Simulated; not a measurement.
# Ba3Sc: a trial structure relaxed, part 3 of 4

Where does Ba3Sc go from the start given, Cu3Au (L1_2) type (Pm-3m, No. 221)?

DFT PBE, scalar-relativistic, plane waves, PAW. The steps go on from the part before.

### Step 4. Relaxing cell and atoms

File input.yaml:

```yaml
crystal:
  lattice:
    - [5.8164354194, 0.0, 0.0]
    - [0.0, 5.8164354194, 0.0]
    - [0.0, 0.0, 5.8164354194]
  atoms:
    - { symbol: Ba, position: [0.0, 0.5, 0.5] }
    - { symbol: Ba, position: [0.5, 0.0, 0.5] }
    - { symbol: Ba, position: [0.5, 0.5, 0.0] }
    - { symbol: Sc, position: [0.0, 0.0, 0.0] }
basis:
  ecutwfc: 420
kpoints:
  mp_grid: { grid: [8, 8, 8] }
hamiltonian:
  xc: pbe
scf:
  occupations: { method: gaussian, width: 0.1 }
output:
  forces: true
  stress: true
  eigenvalues: true
relax:
  adjacent_minimum: "off"
  f_tol: 0.01
  max_steps: 80
  cell: { stress_tol: 0.05 }
```

The run is started by

```bash
dft run input.yaml --threads 1 --pin off --max-ram 2560MiB --backend cpu --events-out ev --progress --plain --runs-dir out
```

Log (excerpt; [...] marks lines left out):

```text
Warning: RAYON_NUM_THREADS=1 ignored (pool sized by the plan → 1); use --threads N
[...]
Pseudopotentials: kind: paw
Pseudopotential: Ba, paw, valence charge 10, recommended cutoff 420 eV (normal), Ba.paw
Pseudopotential: Sc, paw, valence charge 11, recommended cutoff 420 eV (normal), Sc.paw
Functional definition: PBE
[...]
Crystal: 4 atoms, lattice volume = 196.775 Å³
[...]
  F+E_penalty+E_count = -19983.16394938 eV   max|allowed force component| = 6.179e-29 eV/Å   (the final SCF, on the basis selected at the relaxed cell)
  cell:  # Å, volume = 196.7754 Å³
    - [5.8164354194, 0.0, 0.0]
    - [0.0, 5.8164354194, 0.0]
    - [0.0, 0.0, 5.8164354194]
  atoms:
    - { symbol: Ba, position: [0.0, 0.49999999999999994, 0.49999999999999994] }
    - { symbol: Ba, position: [0.49999999999999994, 0.0, 0.49999999999999994] }
    - { symbol: Ba, position: [0.49999999999999994, 0.49999999999999994, 0.0] }
    - { symbol: Sc, position: [0.0, 0.0, 0.0] }
```

Run time: 28 s. Hardware: 1 thread of Arm Neoverse V1, shared host; peak memory 0.48 GiB.

The steps of the relaxation:

| step | E - E(step 1) (eV/cell) | largest force component (eV/Å) | pressure (GPa) | volume (Å³) |
| --- | --- | --- | --- | --- |
| 1 | 0.0000 | 0.0000 | -0.05 | 196.78 |
| 2 | 0.0000 | 0.0000 | -0.05 | 196.78 |

Step 1 is the start. Step 2 repeats the geometry before it on a plane-wave basis chosen anew for that cell, so its energy need not be comparable with the rows above.

|  | before | after | change |
| --- | --- | --- | --- |
| a (Å) | 5.816 | 5.816 | 0.0 % |
| b (Å) | 5.816 | 5.816 | 0.0 % |
| c (Å) | 5.816 | 5.816 | 0.0 % |
| volume (Å³/atom) | 49.19 | 49.19 | 0.0 % |
| shortest distance (Å) | 4.113 | 4.113 | 0.0 % |
| space group (0.01 Å) | Pm-3m | Pm-3m | same |

The run keeps the 48 symmetry operations of the start, so it could not have lowered the symmetry.

### Step 5. A further run, with the input changed

input.yaml, as its differences from that of step 4:

```diff
@@ -16,8 +16,10 @@
   xc: pbe
+  hubbard: { sites: [{ species: Sc, l: d, u_eff: 20.0 }] }
 scf:
   occupations: { method: gaussian, width: 0.1 }
+  max_iter: 75
 output:
   forces: true
+  eigenvalues: true
   stress: true
-  eigenvalues: true
 relax:
```

The run is started by

```bash
dft run input.yaml --threads 1 --pin off --max-ram 2560MiB --backend cpu --events-out ev --progress --plain --runs-dir out
```

Log (excerpt; [...] marks lines left out):

```text
Warning: RAYON_NUM_THREADS=1 ignored (pool sized by the plan → 1); use --threads N
[...]
Ba: projections on atomic orbitals take those of the free atom [Kr 4d10] 5s2 5p6 6s2, of charge +0.00 (hamiltonian.pseudopotentials.projection_atoms); the dataset's partial waves leave at most 9.7e-6 of an orbital's norm unspanned inside its sphere
[...]
  cell:  # Å, volume = 230.0107 Å³
    - [6.127020906672743, -1.3842621475283254e-33, -2.8888949165808538e-34]
    - [-1.3842621475283254e-33, 6.127020906672743, -3.209883240645393e-35]
    - [-2.8888949165808538e-34, -3.209883240645393e-35, 6.127020906672743]
  atoms:
    - { symbol: Ba, position: [1.1313218782339359e-34, 0.5, 0.5] }
    - { symbol: Ba, position: [0.5, -2.759321654246505e-35, 0.5] }
    - { symbol: Ba, position: [0.5, 0.5, 1.655592992538451e-35] }
    - { symbol: Sc, position: [-2.290236973012287e-34, -5.518643308444826e-36, 5.51864330848357e-36] }
```

It took 87 s on 1 thread of Arm Neoverse V1, shared host; peak memory 0.63 GiB.

### Step 6. Can this result be trusted?

This run ends as converged, with warnings (filled band counts differ across k points). Convergence says nothing about whether the input makes sense.

In the input, hamiltonian.hubbard.sites is [{species: Sc, l: d, u_eff: 20.0}]. The Hubbard parameter is far from any physical value.

To undo it: delete hamiltonian.hubbard.sites.

```tsv
run	ending	energy change	pressure (GPa)	gap (eV)	force (eV/Å)	cycles	time
step 4	converged	0	0.0	0.00	0.00	-	28 s
altered	converged	+914.6 meV/atom (U changed: no physical gain or loss)	0.0	0.00	0.00	-	87 s
```

Changing the Hubbard U moves the energy by +914.6 meV/atom, and the final volume goes from 196.78 to 230.01 Å³. The U term adds an energy of its own, so the shift says nothing about which run is better. Cost: 87 s against 28 s.

### Step 7. Reference for the rattle test

File input.yaml:

```yaml
crystal:
  lattice:
    - [5.8164354194, 0.0, 0.0]
    - [0.0, 5.8164354194, 0.0]
    - [0.0, 0.0, 11.6328708388]
  atoms:
    - { symbol: Ba, position: [0.0, 0.5, 0.25] }
    - { symbol: Ba, position: [0.0, 0.5, 0.75] }
    - { symbol: Ba, position: [0.5, 0.0, 0.25] }
    - { symbol: Ba, position: [0.5, 0.0, 0.75] }
    - { symbol: Ba, position: [0.5, 0.5, 0.0] }
    - { symbol: Ba, position: [0.5, 0.5, 0.5] }
    - { symbol: Sc, position: [0.0, 0.0, 0.0] }
    - { symbol: Sc, position: [0.0, 0.0, 0.5] }
basis:
  ecutwfc: 420
kpoints:
  mp_grid: { grid: [4, 4, 2] }
hamiltonian:
  xc: pbe
scf:
  occupations: { method: gaussian, width: 0.1 }
output:
  forces: true
  stress: true
  eigenvalues: true
```

The run is started by

```bash
dft run input.yaml --threads 1 --pin off --max-ram 2560MiB --backend cpu --events-out ev --progress --plain --runs-dir out
```

Log (excerpt; [...] marks lines left out):

```text
[...]
SCF converged after 7 iterations
Free energy (F): -39966.301448 eV
[...]
E sigma→0 (E₀):  -39966.242879 eV
Entropy (-TS):   -0.117138 eV (-14.642 meV/atom)
Fermi energy:    6.843096 eV
[...]
--- Forces (eV/Å), atoms counted from 1 ---
  atom   1  Ba     0.00000000     0.00000000     0.00000000
  atom   2  Ba     0.00000000     0.00000000     0.00000000
  atom   3  Ba     0.00000000     0.00000000     0.00000000
[...]
  atom   5  Ba     0.00000000    -0.00000000     0.00000000
  atom   6  Ba     0.00000000    -0.00000000     0.00000000
  atom   7  Sc    -0.00000000    -0.00000000     0.00000000
  atom   8  Sc    -0.00000000    -0.00000000    -0.00000000
[...]
--- Stress (GPa, compression-positive) ---
        0.059562      -0.000000       0.000000
        0.000000       0.059562       0.000000
        0.000000       0.000000       0.059581
  P = ⅓ Tr σ = 0.0596 GPa (0.596 kbar)
--- Band table (eV; the first three rows and the last of 12) ---
[...]
```

Wall time 14 s (1 thread of Arm Neoverse V1, shared host); peak memory 0.62 GiB.

The cell is 2 times the relaxed one, so that distortions of longer period can show.

[end of part 3 of 4]
